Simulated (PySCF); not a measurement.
# C₆H₆CoN₆ (+2): ligand-field states, part 3 of 3

PySCF 2.14.0. Atoms count from 0. The steps go on from the part before.

### Step 8. Ligand-field states: state-averaged CASSCF (polar angle and twist at [49.1, 0]°)

What the job is given:

```
{"job": {"kind": "lf", "basis": {"metal": "x2c-TZVPall", "ligand": "x2c-SVPall"}, "nevpt": true, "reuse": true}, "charge": 2, "metal": "Co", "open_shell": "d7"}
Co     0.000000     0.000000     0.000000
N      1.636423     0.000000     1.417514
C      2.505654     0.000000     2.170466
H      3.321976     0.000000     2.877586
N     -0.818211     1.417184     1.417514
C     -1.252827     2.169960     2.170466
H     -1.660988     2.876916     2.877586
N     -0.818211    -1.417184     1.417514
C     -1.252827    -2.169960     2.170466
H     -1.660988    -2.876916     2.877586
N      1.636423     0.000000    -1.417514
C      2.505654     0.000000    -2.170466
H      3.321976     0.000000    -2.877586
N     -0.818211     1.417184    -1.417514
C     -1.252827     2.169960    -2.170466
H     -1.660988     2.876916    -2.877586
N     -0.818211    -1.417184    -1.417514
C     -1.252827    -2.169960    -2.170466
H     -1.660988    -2.876916    -2.877586
```

Method: state-averaged CASSCF of the metal d shell, SC-NEVPT2 on the averaged canonical orbitals, state-interaction spin-orbit coupling.

Output:

```text
basis functions 246, electrons 109, active (7e, 5o)
start from the orbitals of the previous structure
stage 1: DIIS on the effective Fock matrix, level shift 0.30
cycle   1  E = -1941.2034721072  dE = -1.941e+03  max|g| = 2.402e+00
cycle   2  E = -1947.7573784338  dE = -6.554e+00  max|g| = 5.793e-01
cycle   3  E = -1948.3486891099  dE = -5.913e-01  max|g| = 1.802e-01
cycle   4  E = -1948.3622244479  dE = -1.354e-02  max|g| = 1.820e-01
cycle   5  E = -1948.4527470515  dE = -9.052e-02  max|g| = 9.334e-02
cycle   6  E = -1948.4809028779  dE = -2.816e-02  max|g| = 3.760e-02
cycle   7  E = -1948.4832529361  dE = -2.350e-03  max|g| = 4.085e-02
cycle   8  E = -1948.4822731983  dE =  9.797e-04  max|g| = 3.238e-02
cycle   9  E = -1948.4842034276  dE = -1.930e-03  max|g| = 2.456e-02
cycle  10  E = -1948.4853115405  dE = -1.108e-03  max|g| = 1.579e-02
cycle  11  E = -1948.4847445047  dE =  5.670e-04  max|g| = 3.661e-02
cycle  12  E = -1948.4829026389  dE =  1.842e-03  max|g| = 5.242e-02
cycle  13  E = -1948.4780849092  dE =  4.818e-03  max|g| = 7.899e-02
cycle  14  E = -1948.4685113692  dE =  9.574e-03  max|g| = 1.147e-01
cycle  15  E = -1948.4432419409  dE =  2.527e-02  max|g| = 1.780e-01
stage 2: quasi-Newton rotations from the point of smallest gradient
cycle  17  E = -1948.4864206021  dE = -1.109e-03  max|g| = 7.922e-03
cycle  18  E = -1948.4864512828  dE = -3.068e-05  max|g| = 6.140e-03
cycle  19  E = -1948.4864761850  dE = -2.490e-05  max|g| = 4.190e-04
cycle  20  E = -1948.4864767953  dE = -6.103e-07  max|g| = 3.673e-04
cycle  21  E = -1948.4864771157  dE = -3.203e-07  max|g| = 8.468e-05
cycle  22  E = -1948.4864771486  dE = -3.290e-08  max|g| = 3.710e-05
cycle  23  E = -1948.4864771562  dE = -7.595e-09  max|g| = 1.522e-05
cycle  24  E = -1948.4864771578  dE = -1.626e-09  max|g| = 6.883e-06
converged average energy = -1948.4864771578

 mult deg   label        CASSCF/cm-1   NEVPT2/cm-1
   4   2   4E'                 0.0           0.0
   4   2   4E''             5403.6        6902.8
   4   1   4A1''            5617.2        7284.1
   4   1   4A2''            5626.3        7295.5
   4   1   4A2'             7384.7        8778.0
   2   2   2E''            19241.4       16920.2
   2   2   2E'             20109.2       18804.5
   2   1   2A1'            20106.7       18835.6
   2   2   2E'             20509.1       19182.6
   4   1   4A2'            21867.6       20695.8
   4   2   4E''            23398.2       21826.2
   2   1   2A2'            24477.6       22209.2
   2   1   2A2''           23507.8       23641.9
   2   1   2A1''           23581.7       23724.5
   2   2   2E'             26229.9       24244.5
   2   2   2E''            26520.3       25548.7
   2   1   2A2'            29232.8       26604.3
   2   2   2E''            29673.7       27710.7
   2   2   2E''            29300.9       28759.9
   2   1   2A1''           29708.6       29456.3
   2   1   2A2''           29761.9       29512.7
   2   2   2E''            31302.5       29611.8
   2   1   2A1'            33300.6       32236.3
   2   2   2E'             33877.6       33962.9
   2   2   2E'             33198.1       34114.9
   2   2   2E'             45751.6       41272.3
   2   2   2E''            46666.0       42639.5
   2   1   2A1''           47563.3       43644.9
   2   1   2A2''           47677.6       43766.6
   2   1   2A2'            48160.0       44898.5
   2   1   2A1'            69245.3       61086.0
   2   2   2E''            70543.7       63041.4
   2   2   2E'             73172.3       66056.3

spin-orbit levels / cm-1
      0.00  x2  4E' 1.00
    296.65  x2  4E' 0.99
    630.35  x2  4E' 0.99
    996.75  x2  4E' 0.99
   7015.24  x2  4A1'' 0.50 4A2'' 0.49
   7207.65  x2  4E'' 0.99
   7251.33  x2  4E'' 0.93 4A2' 0.06
   7270.20  x2  4E'' 0.87 4A2' 0.12
   7575.85  x2  4A1'' 0.51 4A2'' 0.49
   7638.82  x2  4E'' 0.99
   8098.34  x2  4A2'' 0.51 4A1'' 0.49
   8587.07  x2  4A2'' 0.50 4A1'' 0.49
   9402.76  x2  4A2' 0.94 4E'' 0.06
   9575.49  x2  4A2' 0.87 4E'' 0.13
  17126.49  x2  2E'' 0.95 2A1' 0.04
  17665.26  x2  2E'' 0.98
  18878.53  x2  2E' 0.99
  19453.56  x2  2A1' 0.94 2E'' 0.04
  19685.12  x2  2E' 0.95 2E' 0.04
  19685.40  x2  2E' 0.98
  19839.70  x2  2E' 0.96 2E' 0.04
  21137.09  x2  4A2' 0.95 4E'' 0.04
  21137.68  x2  4A2' 0.97
  22082.97  x2  4E'' 0.99
  22096.73  x2  4E'' 0.66 2A2' 0.30
  22216.54  x2  4E'' 0.97
  22521.26  x2  4E'' 0.90 2A2' 0.05 4A2' 0.04
  23073.57  x2  2A2' 0.61 4E'' 0.35
  23971.28  x2  2A2'' 0.59 2A1'' 0.40
  24329.83  x2  2A1'' 0.44 2A2'' 0.28 2E' 0.27
```

Wall time 38 s (1 thread of Arm Neoverse V1, shared host); peak memory 0.68 GiB.

In short:

```tsv
quantity	value
spin-orbit constant ζ	517 cm⁻¹
```

Powder susceptibility:

```tsv
T (K)	χT (cm³ K/mol)	μ(eff)
2	3.049	4.94
20	3.128	5.00
100	3.445	5.25
300	3.587	5.36
```

### Step 9. The runs side by side

From the NEVPT2 states (cm⁻¹; the spread is that of the fitted one-electron ligand-field levels):

```tsv
step	setting	ground state	next state	orbital spread	Racah B	ζ	μ(eff), 300 K
2	as given	4T1g	4T2g at 8121	8706	1033	518	5.31
3	polar angle and twist at [50, 60]	4Eg	4A2g at 698	8698	1038	518	5.25
4	polar angle and twist at [59, 60]	4A2g	4Eg at 705	8777	1037	518	5.12
5	polar angle and twist at [54.7356, 45]	4E	4A2 at 483	8444	1031	518	5.26
6	polar angle and twist at [52, 30]	4E	4A2 at 2333	7612	1034	517	5.22
7	polar angle and twist at [50, 15]	4E	4A2 at 4871	6708	1040	517	5.31
8	polar angle and twist at [49.1, 0]	4E'	4E'' at 6903	6331	1040	517	5.36
```

### Step 10. Summary of results

The summary covers parts 1 to 3.

| quantity | value |
| --- | --- |
| spin-orbit constant ζ (step 2, state-averaged CASSCF) | 518 cm⁻¹ |
| ground multiplicity, μ(eff) at 300 K (step 2, 6 donors at 2.17 Å) | 4, 5.31 μB |
| ground multiplicity, μ(eff) at 300 K (step 3, 6 donors at 2.16 Å) | 4, 5.25 μB |
| ground multiplicity, μ(eff) at 300 K (step 4, 6 donors at 2.16 to 2.17 Å) | 4, 5.12 μB |
| ground multiplicity, μ(eff) at 300 K (step 5, 6 donors at 2.17 Å) | 4, 5.26 μB |
| ground multiplicity, μ(eff) at 300 K (step 6, 6 donors at 2.16 to 2.17 Å) | 4, 5.22 μB |
| ground multiplicity, μ(eff) at 300 K (step 7, 6 donors at 2.16 to 2.17 Å) | 4, 5.31 μB |
| ground multiplicity, μ(eff) at 300 K (step 8, 6 donors at 2.17 Å) | 4, 5.36 μB |

What this shows: In step 2, χT goes from 1.85 at 2 K to 3.52 cm³ K/mol at 300 K, as higher levels fill or mix in. The spread of the ligand-field levels runs from 6331 cm⁻¹ (polar angle and twist at [49.1, 0]) to 8777 cm⁻¹ (polar angle and twist at [59, 60]); μ(eff) at 300 K: 5.12 to 5.36 μB.
